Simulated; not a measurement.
**LiC6: relaxing cell and atoms**

Aim: for LiC6, one run (relaxing cell and atoms).

Program: an electronic-structure code. Level of theory: DFT PBE, scalar-relativistic, plane waves, PAW. These are calculated values, not measurements.

### 1 The starting structure

The structure is hexagonal, space group P6/mmm (No. 191). The conventional cell has a = 4.261 Å, b = 4.261 Å, c = 3.700 Å, α = 90.00°, β = 90.00°, γ = 120.00°. C (site symmetry m2m) has 3 C at 1.42 Å as nearest neighbours. Li (site symmetry 6/mmm) has 12 C at 2.33 Å as nearest neighbours.

Coordinates:

```xyz
7
Lattice="4.2608 0.0000 0.0000 -2.1304 3.6900 0.0000 0.0000 0.0000 3.7000" Properties=species:S:1:pos:R:3 pbc="T T T"
C     1.4203    0.0000    1.8500
C    -0.7101    1.2300    1.8500
C     1.4203    2.4600    1.8500
C     2.8406    0.0000    1.8500
C    -1.4203    2.4600    1.8500
C     0.7101    1.2300    1.8500
Li    0.0000    0.0000    0.0000
```

### 2 Relaxing cell and atoms: LiC6, no spin

Contents of input.yaml:

```yaml
crystal:
  lattice:
    - [4.2608449866, 0.0, 0.0]
    - [-2.1304224933, 3.69, 0.0]
    - [0.0, 0.0, 3.7]
  atoms:
    - { symbol: C, position: [0.3333333333, 0.0, 0.5] }
    - { symbol: C, position: [0.0, 0.3333333333, 0.5] }
    - { symbol: C, position: [0.6666666667, 0.6666666667, 0.5] }
    - { symbol: C, position: [0.6666666667, 0.0, 0.5] }
    - { symbol: C, position: [0.0, 0.6666666667, 0.5] }
    - { symbol: C, position: [0.3333333333, 0.3333333333, 0.5] }
    - { symbol: Li, position: [0.0, 0.0, 0.0] }
scf:
  occupations: { method: methfessel_paxton, width: 0.1 }
output:
  forces: true
  stress: true
  eigenvalues: true
  write_density: true
  write_potential: true
  elf: true
  volumetric_format: npy
kpoints:
  mp_grid: { grid: [15, 15, 14] }
hamiltonian:
  xc: pbe
relax:
  f_tol: 0.01
  adjacent_minimum: "off"
  cell: { stress_tol: 0.05 }
```

On the command line:

```bash
dft run input.yaml --threads 2 --pin off --max-ram 6144MiB --backend cpu --events-out ev --progress --plain --runs-dir out
```

Log:

```text
Warning: RAYON_NUM_THREADS=2 ignored (pool sized by the plan → 2); use --threads N
Engine: dft, x86_64-unknown-linux-gnu
Pseudopotentials: kind: paw
Pseudopotential: C, paw, valence charge 4, recommended cutoff 420 eV (normal), C.paw
Pseudopotential: Li, paw, valence charge 3, recommended cutoff 420 eV (normal), Li.paw
Functional definition: PBE
  parameter kappa = 0.804
  parameter beta = 0.06672455060314922
  exchange = pbe_x(kappa = kappa, mu = beta*pi^2/3)
  correlation = pbe_c(beta = beta)
Crystal: 7 atoms, lattice volume = 58.173 Å³
Basis set: ecut = 420 eV, 1171 PW (Γ), exchange–correlation on 60×60×50 points (8 copies of the dense FFT grid, shifted against one another)
Bands: 21, of which v1, the nominal top of the filled ones, is band 14 counted from 1 (13 counted from 0)
Symmetry: 24 space group operations
Space group: P6/mmm (ITA 191), of the structure as read, at distance tolerance 3.9e-5 Å
k-points: 216 of 3150
Non-local potential: C, projectors of the file, l = 0: 2, l = 1: 2, l = 2: 1
Non-local potential: Li, projectors of the file, l = 0: 3, l = 1: 2, l = 2: 1
PAW form: soft (Blöchl's): semilocal exchange-correlation on the pseudo side does not see the compensation charge
PAW one-centre angular grid: C, 110 points (default); XC on 64 Gauss nodes
PAW one-centre angular grid: Li, 110 points (default); XC on 64 Gauss nodes
Initial density: superposition of atomic densities (neutral atoms: chi_scale 0, normalization atom), corrected by the library's trained network
Initial wavefunctions: pseudopotential atomic-orbital guess
Functional: x = pbe(κ = 0.804, μ = 0.2195149727645171), c = pbe(β = 0.06672455060314922)
SCF iter   1: F=—  HF=-1710.321017 eV  |F-HF|=—  |Δ(HF+E_count)|=         —  Δρ=4.75e-3  dr2=1.37e-2  ethr=1.77e-3  ⟨swp⟩=5.8  Hψ=23491  notcnv=0  defer=97
preconditioner: auto → LDOS  [metal: Δε(μ)=0.017 eV  Ē_g=15.887 eV  σ=0.100 eV  W_gap=0.15  n_scr=8 (ndim 8)  ℏωp=24.3 eV  f_vac=0.020  D(μ)=1.11/eV (n_scr^D=8)  β→1.0]
SCF iter   2: F=—  HF=-1710.321656 eV  |F-HF|=—  |Δ(HF+E_count)|=   6.39e-4  S|Δr|=    0.00e0  Δρ=1.72e-3  dr2=2.12e-3  ethr=5.09e-5  ⟨swp⟩=2.2  Hψ=9074  notcnv=0  defer=182
SCF iter   3: F=—  HF=-1710.321199 eV  |F-HF|=—  |Δ(HF+E_count)|=   4.57e-4  S|Δr|=    0.00e0  Δρ=5.95e-4  dr2=3.22e-4  ethr=7.84e-6  ⟨swp⟩=2.0  Hψ=6498  notcnv=0  defer=182
SCF iter   4: F=—  HF=-1710.321112 eV  |F-HF|=—  |Δ(HF+E_count)|=   8.72e-5  S|Δr|=    0.00e0  Δρ=1.69e-4  dr2=2.29e-5  ethr=1.19e-6  ⟨swp⟩=2.1  Hψ=6191  notcnv=0  defer=182
SCF iter   5: F=—  HF=-1710.321032 eV  |F-HF|=—  |Δ(HF+E_count)|=   8.06e-5  S|Δr|=    0.00e0  Δρ=3.10e-5  dr2=7.00e-7  ethr=8.49e-8  ⟨swp⟩=2.0  Hψ=6246  notcnv=0  defer=182
SCF iter   6: F=-1710.321031 eV  HF=-1710.321031 eV  |F-HF|=2.79e-9  |Δ(HF+E_count)|=   1.17e-7  S|Δr|=    0.00e0  Δρ=3.26e-6  dr2=7.14e-9  ethr=3.70e-10  ⟨swp⟩=14.1  Hψ=34299  notcnv=0
SCF 1 converged in 6 iterations: F = -1710.321031 eV  dr2 = 7.14e-9
relax step   1: F+E_penalty+E_count = -1710.32103142 eV  Δ(F+E_penalty+E_count) = +0.000e0 eV  max|allowed force component| = 1.199e-1 eV/Å  Δτ_max = 0.0000 Å  P = +11.461 GPa  Ω = 58.173 Å³  (6 SCF iters, dr2 threshold 1.00e-7 eV, accepted)
Crystal: 7 atoms, lattice volume = 59.413 Å³
Initial density: handed on by an earlier stage of this run
Initial wavefunctions: those handed on with the density
iter 1 solved again at ethr=9.79e-5 eV; its pass at ethr=3.10e-3 eV (dr2=2.64e-2 eV) is discarded
SCF iter   1: F=—  HF=-1710.406545 eV  |F-HF|=—  |Δ(HF+E_count)|=         —  Δρ=6.23e-3  dr2=2.67e-2  ethr=9.79e-5  ⟨swp⟩=1.1  Hψ=26865  notcnv=0
preconditioner: auto → LDOS  [metal: Δε(μ)=0.032 eV  Ē_g=15.616 eV  σ=0.100 eV  W_gap=0.26  n_scr=20 (ndim 8)  ℏωp=24.1 eV  f_vac=0.042  D(μ)=1.10/eV (n_scr^D=8)  β→1.0]
SCF iter   2: F=—  HF=-1710.396194 eV  |F-HF|=—  |Δ(HF+E_count)|=   1.04e-2  S|Δr|=    0.00e0  Δρ=2.01e-3  dr2=1.41e-3  ethr=9.79e-5  ⟨swp⟩=2.0  Hψ=8303  notcnv=0  defer=1
SCF iter   3: F=—  HF=-1710.395978 eV  |F-HF|=—  |Δ(HF+E_count)|=   2.17e-4  S|Δr|=    0.00e0  Δρ=2.29e-4  dr2=3.98e-5  ethr=5.21e-6  ⟨swp⟩=2.0  Hψ=6943  notcnv=0  defer=1
SCF iter   4: F=—  HF=-1710.395898 eV  |F-HF|=—  |Δ(HF+E_count)|=   7.95e-5  S|Δr|=    0.00e0  Δρ=9.68e-5  dr2=8.13e-6  ethr=1.48e-7  ⟨swp⟩=2.0  Hψ=6868  notcnv=0  defer=1
SCF iter   5: F=-1710.395895 eV  HF=-1710.395895 eV  |F-HF|=2.85e-8  |Δ(HF+E_count)|=   2.80e-6  S|Δr|=    0.00e0  Δρ=8.38e-6  dr2=1.98e-8  ethr=2.59e-9  ⟨swp⟩=10.0  Hψ=34156  notcnv=0
the search or the solves at the SCF's close seem to have found levels that the self-consistency loop had missed (the run counts 3). By its estimate they hold under 1e-12 electrons; where the run keeps them, the occupations were computed again with them
SCF 2 converged in 5 iterations: F = -1710.395895 eV  dr2 = 1.98e-8
relax step   2: F+E_penalty+E_count = -1710.39589548 eV  Δ(F+E_penalty+E_count) = -7.486e-2 eV  max|allowed force component| = 6.742e-2 eV/Å  Δτ_max = 0.0005 Å  P = +3.767 GPa  Ω = 59.413 Å³  energy of the carried Pulay correction = -3.828e-3 eV  (5 SCF iters, dr2 threshold 7.00e-7 eV, accepted)
Crystal: 7 atoms, lattice volume = 60.270 Å³
Basis set: ecut = 420 eV, 1183 PW (Γ), exchange–correlation on 60×60×50 points (8 copies of the dense FFT grid, shifted against one another)
iter 1 solved again at ethr=3.00e-5 eV; its pass at ethr=3.10e-3 eV (dr2=8.11e-3 eV) is discarded
SCF iter   1: F=—  HF=-1710.406796 eV  |F-HF|=—  |Δ(HF+E_count)|=         —  Δρ=3.14e-3  dr2=7.45e-3  ethr=3.00e-5  ⟨swp⟩=1.9  Hψ=24275  notcnv=0
preconditioner: auto → LDOS  [metal: Δε(μ)=0.033 eV  Ē_g=15.518 eV  σ=0.100 eV  W_gap=0.27  n_scr=20 (ndim 8)  ℏωp=23.9 eV  f_vac=0.042  D(μ)=1.15/eV (n_scr^D=8)  β→1.0]
SCF iter   2: F=—  HF=-1710.403858 eV  |F-HF|=—  |Δ(HF+E_count)|=   2.94e-3  S|Δr|=    0.00e0  Δρ=1.06e-3  dr2=4.20e-4  ethr=2.76e-5  ⟨swp⟩=2.0  Hψ=7002  notcnv=0
SCF iter   3: F=—  HF=-1710.403727 eV  |F-HF|=—  |Δ(HF+E_count)|=   1.31e-4  S|Δr|=    0.00e0  Δρ=1.70e-4  dr2=2.58e-5  ethr=1.56e-6  ⟨swp⟩=2.0  Hψ=6943  notcnv=0
SCF iter   4: F=—  HF=-1710.403723 eV  |F-HF|=—  |Δ(HF+E_count)|=   4.61e-6  S|Δr|=    0.00e0  Δρ=5.92e-5  dr2=2.97e-6  ethr=9.57e-8  ⟨swp⟩=2.0  Hψ=6740  notcnv=0
SCF iter   5: F=-1710.403722 eV  HF=-1710.403722 eV  |F-HF|=7.79e-9  |Δ(HF+E_count)|=   7.02e-7  S|Δr|=    0.00e0  Δρ=5.29e-6  dr2=1.36e-8  ethr=2.59e-9  ⟨swp⟩=12.3  Hψ=34681  notcnv=0
the search or the solves at the SCF's close seem to have found levels that the self-consistency loop had missed (the run counts 1). By its estimate they hold under 1e-12 electrons; where the run keeps them, the occupations were computed again with them
SCF 3 converged in 5 iterations: F = -1710.403722 eV  dr2 = 1.36e-8
relax step   3: F+E_penalty+E_count = -1710.40372193 eV  Δ(F+E_penalty+E_count) = -7.826e-3 eV  max|allowed force component| = 1.759e-2 eV/Å  Δτ_max = 0.0005 Å  P = +0.256 GPa  Ω = 60.270 Å³  energy of the carried Pulay correction = -6.425e-3 eV  (5 SCF iters, dr2 threshold 7.00e-7 eV, accepted)
[... 8 lines left out ...]
relax step   4: F+E_penalty+E_count = -1710.40334335 eV  Δ(F+E_penalty+E_count) = +3.786e-4 eV  max|allowed force component| = 4.230e-3 eV/Å  Δτ_max = 0.0001 Å  P = +0.001 GPa  Ω = 60.466 Å³  energy of the carried Pulay correction = -7.014e-3 eV  (4 SCF iters, dr2 threshold 2.08e-7 eV, accepted)
[... 9 lines left out ...]
relax step   5: F+E_penalty+E_count = -1710.40322390 eV  Δ(F+E_penalty+E_count) = +1.195e-4 eV  max|allowed force component| = 3.908e-4 eV/Å  Δτ_max = 0.0000 Å  P = -0.003 GPa  Ω = 60.509 Å³  energy of the carried Pulay correction = -7.144e-3 eV  (4 SCF iters, dr2 threshold 9.82e-9 eV, accepted)
[... 9 lines left out ...]
relax step   6: F+E_penalty+E_count = -1710.41168601 eV  Δ(F+E_penalty+E_count) = -8.462e-3 eV  max|allowed force component| = 5.104e-4 eV/Å  Δτ_max = 0.0000 Å  P = +0.200 GPa  Ω = 60.509 Å³  stress off target by 2.74e-1 GPa  SCF on the basis re-selected at this cell (its energy is not comparable with the rows above)  (5 SCF iters)
[... 9 lines left out ...]
relax step   7: F+E_penalty+E_count = -1710.41113935 eV  Δ(F+E_penalty+E_count) = +5.467e-4 eV  max|allowed force component| = 4.394e-3 eV/Å  Δτ_max = 0.0000 Å  P = +0.029 GPa  Ω = 60.726 Å³  energy of the carried Pulay correction = -7.429e-4 eV  (4 SCF iters, dr2 threshold 1.88e-7 eV, accepted)
Basis set: ecut = 420 eV, 1195 PW (Γ), exchange–correlation on 60×60×54 points (8 copies of the dense FFT grid, shifted against one another)
iter 1 solved again at ethr=9.86e-9 eV; its pass at ethr=3.10e-3 eV (dr2=2.66e-6 eV) is discarded
SCF iter   1: F=—  HF=-1710.411901 eV  |F-HF|=—  |Δ(HF+E_count)|=         —  Δρ=2.68e-5  dr2=1.01e-7  ethr=9.86e-9  ⟨swp⟩=3.9  Hψ=36973  notcnv=0
preconditioner: auto → LDOS  [metal: Δε(μ)=0.023 eV  Ē_g=15.506 eV  σ=0.100 eV  W_gap=0.20  n_scr=20 (ndim 8)  ℏωp=23.8 eV  f_vac=0.040  D(μ)=1.21/eV (n_scr^D=8)  β→1.0]
SCF iter   2: F=—  HF=-1710.411876 eV  |F-HF|=—  |Δ(HF+E_count)|=   2.51e-5  S|Δr|=    0.00e0  Δρ=3.89e-6  dr2=9.60e-9  ethr=3.74e-10  ⟨swp⟩=2.0  Hψ=7509  notcnv=0
SCF iter   3: F=—  HF=-1710.411876 eV  |F-HF|=—  |Δ(HF+E_count)|=   1.17e-9  S|Δr|=    0.00e0  Δρ=1.86e-6  dr2=3.25e-9  ethr=3.56e-11  ⟨swp⟩=2.1  Hψ=6962  notcnv=0
SCF iter   4: F=-1710.411876 eV  HF=-1710.411876 eV  |F-HF|=2.17e-10  |Δ(HF+E_count)|=   1.40e-9  S|Δr|=    0.00e0  Δρ=3.27e-7  dr2=2.65e-11  ethr=1.00e-12  ⟨swp⟩=6.5  Hψ=25461  notcnv=0
SCF 8 converged in 4 iterations: F = -1710.411876 eV  dr2 = 2.65e-11
relax step   8: F+E_penalty+E_count = -1710.41187587 eV  Δ(F+E_penalty+E_count) = -7.365e-4 eV  max|allowed force component| = 4.520e-3 eV/Å  Δτ_max = 0.0000 Å  P = +0.035 GPa  Ω = 60.726 Å³  stress off target by 4.79e-2 GPa  SCF on the basis re-selected at this cell (its energy is not comparable with the rows above)  (4 SCF iters)
basis re-selected at this cell: Δ(F+E_penalty+E_count) = -7.365e-4 eV, ΔP = +0.007 GPa vs the last step (what re-selecting the basis moved, of the pressure what is left beyond the Pulay correction that the steps carried, after the strain that the cell walked since its last selection, with what the two solves' SCF thresholds leave and, on support functions, any second-order correction that the steps lacked; it is no measure of the basis error at this ecutwfc). The dense FFT grid was sized anew with the basis: this SCF ran on 30×30×27 points, the steps before it on 30×30×25, so part of this shift can come from that change (see relax.cell in the input reference). This SCF's stress stands 4.79e-2 GPa from its target on what of the cell is left free (relax.cell.stress_tol is 5.00e-2 GPa) and its largest allowed force component is 4.52e-3 eV/Å (relax.f_tol is 1.00e-2 eV/Å): within both
SCF converged after 4 iterations
Stability not checked: this state was not tested for a lower state beside it, because cold or Methfessel-Paxton smearing, or corrected tetrahedra, fill the levels in a way that the test cannot read (fill_not_monotonic; see scf.lower_state_search)
Free energy (F): -1710.411876 eV
Harris-Foulkes:  -1710.411876 eV  (|F-HF|=2.17e-10)
Internal energy: -1710.411930 eV  (E = F + TS)
E sigma→0 (E₀):  -1710.411889 eV
Entropy (-TS):   0.000055 eV (0.008 meV/atom)
Fermi energy:    8.400590 eV
--- Per-component energies (eV) ---
  E_band       = -121.580584
  E_kinetic    = 571.263197
  E_local      = -1062.856431  (includes V_loc(G=0)·N_el)
  E_nonlocal   = 128.859960
  E_hartree    = 333.815159
  E_xc         = -300.500955
  E_vxc        = -372.918679  (∫ρ·V_xc dr)
  E_paw        = -617.048902  (= ΣΔE_a)
  E_vpaw       = -53.559071  (= ΣTr[D̂ρ^β])
  E_aug_tail   = 0.000041  (compensation charges beyond the density's cutoff)
  E_ewald      = -763.943999
  E_smearing   = 0.000055  (= −TS)
  E_closure    = -0.000000  (closes the sum)
  Σ components = -1710.411876   (vs F -1710.411876, Δ=0.00e0)
--- Forces (eV/Å), atoms counted from 1 ---
  atom   1  C     -0.00451997     0.00000000    -0.00000000
  atom   2  C      0.00225999    -0.00391441    -0.00000000
  atom   3  C      0.00225999     0.00391441    -0.00000000
  atom   4  C      0.00451997     0.00000000     0.00000000
  atom   5  C     -0.00225999     0.00391441     0.00000000
  atom   6  C     -0.00225999    -0.00391441     0.00000000
  atom   7  Li    -0.00000000    -0.00000000     0.00000000
  max |Σ_I F_I| component: 8.67e-18 eV/Å
--- Stress (GPa, compression-positive) ---
        0.028694       0.000000       0.000000
        0.000000       0.028694       0.000000
        0.000000       0.000000       0.047891
  P = ⅓ Tr σ = 0.0351 GPa (0.351 kbar)
--- Band table (eV; the first three rows and the last of 216) ---
  k-point 0: bands = ["-39.4092", "-12.3342", "-5.6744", "-5.6744", "-5.3976", "-5.3976", "-3.4567", "-3.1902", "-0.2993", "4.0586", "4.0586", "6.9449", "6.9449", "7.2771", "7.2771", "9.7654", "14.7757", "14.7757", "15.5752", "15.5752", "16.2471"]
  k-point 1: bands = ["-39.4091", "-12.3298", "-5.6687", "-5.6687", "-5.3934", "-5.3934", "-3.4591", "-3.1873", "-0.3556", "4.0594", "4.0594", "6.8721", "6.8721", "7.2308", "7.2308", "9.9276", "14.8329", "14.8329", "15.6835", "15.6835", "16.2651"]
  k-point 2: bands = ["-39.4089", "-12.3177", "-5.6528", "-5.6528", "-5.3816", "-5.3816", "-3.4652", "-3.1789", "-0.5085", "4.0615", "4.0615", "6.6785", "6.6785", "7.1052", "7.1052", "10.3958", "14.9363", "14.9363", "16.0486", "16.0486", "16.3165"]
  k-point 215: bands = ["-39.4077", "-9.9207", "-9.5862", "-9.5862", "-2.4922", "-2.4922", "-2.4440", "1.3545", "1.3545", "1.4579", "1.5248", "1.5248", "1.6166", "10.9415", "10.9415", "11.3216", "14.0027", "14.3896", "14.3896", "16.2654", "16.2654"]
--- Relaxed structure (6 steps of the walk, 6 accepted, 2 SCFs on fresh bases) ---
  F+E_penalty+E_count = -1710.41187587 eV   max|allowed force component| = 4.520e-3 eV/Å   (the final SCF, on the basis selected at the relaxed cell)
  cell:  # Å, volume = 60.7258 Å³
    - [4.323706773651312, 5.294621926785708e-33, 9.000857275535705e-34]
    - [-2.161853386825656, 3.7444399044968906, -1.4282353100766327e-33]
    - [7.816095639278553e-34, -9.808433743408379e-34, 3.7508553485386398]
  atoms:
    - { symbol: C, position: [0.3336182517867321, -1.508459758954175e-20, 0.5] }
    - { symbol: C, position: [8.326672684688674e-17, 0.33361825178673227, 0.5] }
    - { symbol: C, position: [0.6663817482132677, 0.6663817482132678, 0.5] }
    - { symbol: C, position: [0.6663817482132677, -1.5084597589541963e-20, 0.5] }
    - { symbol: C, position: [5.551115123125783e-17, 0.6663817482132678, 0.5] }
    - { symbol: C, position: [0.3336182517867322, 0.33361825178673227, 0.5] }
    - { symbol: Li, position: [9.270043973268176e-21, -1.5084597589541827e-20, 0.0] }
```

Wall time 77 s (2 threads of Intel Xeon Platinum 8259CL at 2.50GHz (Skylake/Cascade Lake), shared host); peak memory 0.58 GiB.

The steps of the relaxation:

| step | energy from step 1 (eV/cell) | largest force component (eV/Å) | pressure (GPa) | volume (Å³) |
| --- | --- | --- | --- | --- |
| 1 | 0.0000 | 0.1199 | 11.46 | 58.17 |
| 2 | -0.0749 | 0.0674 | 3.77 | 59.41 |
| 3 | -0.0827 | 0.0176 | 0.26 | 60.27 |
| 4 | -0.0823 | 0.0042 | 0.00 | 60.47 |
| 5 | -0.0822 | 0.0004 | 0.00 | 60.51 |
| 6 | -0.0907 | 0.0005 | 0.20 | 60.51 |
| 7 | -0.0901 | 0.0044 | 0.03 | 60.73 |
| 8 | -0.0908 | 0.0045 | 0.04 | 60.73 |

Step 1 is the start. Steps 6, 8 each repeat the geometry before them on a plane-wave basis chosen anew, so the energy can jump there without any move.

|  | before | after | change |
| --- | --- | --- | --- |
| a (Å) | 4.261 | 4.324 | +1.5 % |
| b (Å) | 4.261 | 4.324 | +1.5 % |
| c (Å) | 3.700 | 3.751 | +1.4 % |
| volume (Å³/atom) | 8.31 | 8.68 | +4.4 % |
| shortest distance (Å) | 1.420 | 1.439 | +1.3 % |
| space group (0.01 Å) | P6/mmm | P6/mmm | same |

Forces and stress were held to the start's 24 operations: a distortion of lower symmetry was not tested.

Density in a lattice plane of the grid's cell (edges 4.32 and 3.75 Å, at 1.000 of the third edge), which holds C and Li.

Ten even steps from ' ' (0.02 e/Å³) to '@' (9.44 e/Å³):
```
##++::                                      ::++
::..                                          ..
                                                
                                                
                                                
                                                
            ..........................          
          ..............................        
          ..........::::..::::..........        
          ..............................        
            ..........................          
                                                
                                                
                                                
                                                
::..                                          ..
##++::                                      ::++
@@##--                                      --##
```
Columns run along the first of these edges and rows up along the second, over one cell in 24 and 18 even steps from the bottom left corner. Atoms in the plane (fractional): C at (0.33, 0.50), C at (0.67, 0.50), Li at (0.00, 1.00).

ELF in the same plane.

Ten even steps from ' ' (0.01) to '@' (1.00):
```
@@@@%%::                                  ::%%@@
##**::      ..........................      ::**
..        ::--====----::::::----====--::        
      ..::==++++++++++======++++++++++==::..    
      ::==++**************************++==::    
    ..::==**********##########**********==::..  
    ..--==++++====++**%%%%%%**++====++++==--..  
    ..--==++==::..::**%%@@%%**::..::==++==--..  
    ..--====--..  ..++%%@@%%++..  ..--====--..  
    ..--==++==::..::**%%@@%%**::..::==++==--..  
    ..--==++++====++**%%%%%%**++====++++==--..  
    ..::==**********##########**********==::..  
      ::==++**************************++==::    
      ..::==++++++++++======++++++++++==::..    
..        ::--====----::::::----====--::        
##**::      ..........................      ::**
@@@@%%::                                  ::%%@@
@@@@@@==                                  ==@@@@
```
Columns run along the first of these edges and rows up along the second, over one cell in 24 and 18 even steps from the bottom left corner. Atoms in the plane (fractional): C at (0.33, 0.50), C at (0.67, 0.50), Li at (0.00, 1.00).

Both are smooth fields of the valence electrons: close to the nuclei they are not physical.

Maxima of ELF outside the ion cores: 0.94 on the C–C line, 0.7 Å from C.

### 3 Results

```
step  volume (Å³/atom)  pressure (GPa)  energy (eV)  gap on the mesh (eV)  time
   2              8.68             0.0    -1710.412                  0.00  77 s
```

```
            quantity                                                                       value
relaxed cell, step 2  a = 4.324 Å, b = 4.324 Å, c = 3.751 Å, α = 90.00°, β = 90.00°, γ = 120.00°
```

**Reading.** The values hold for the settings typed; their convergence was not tested in this session.
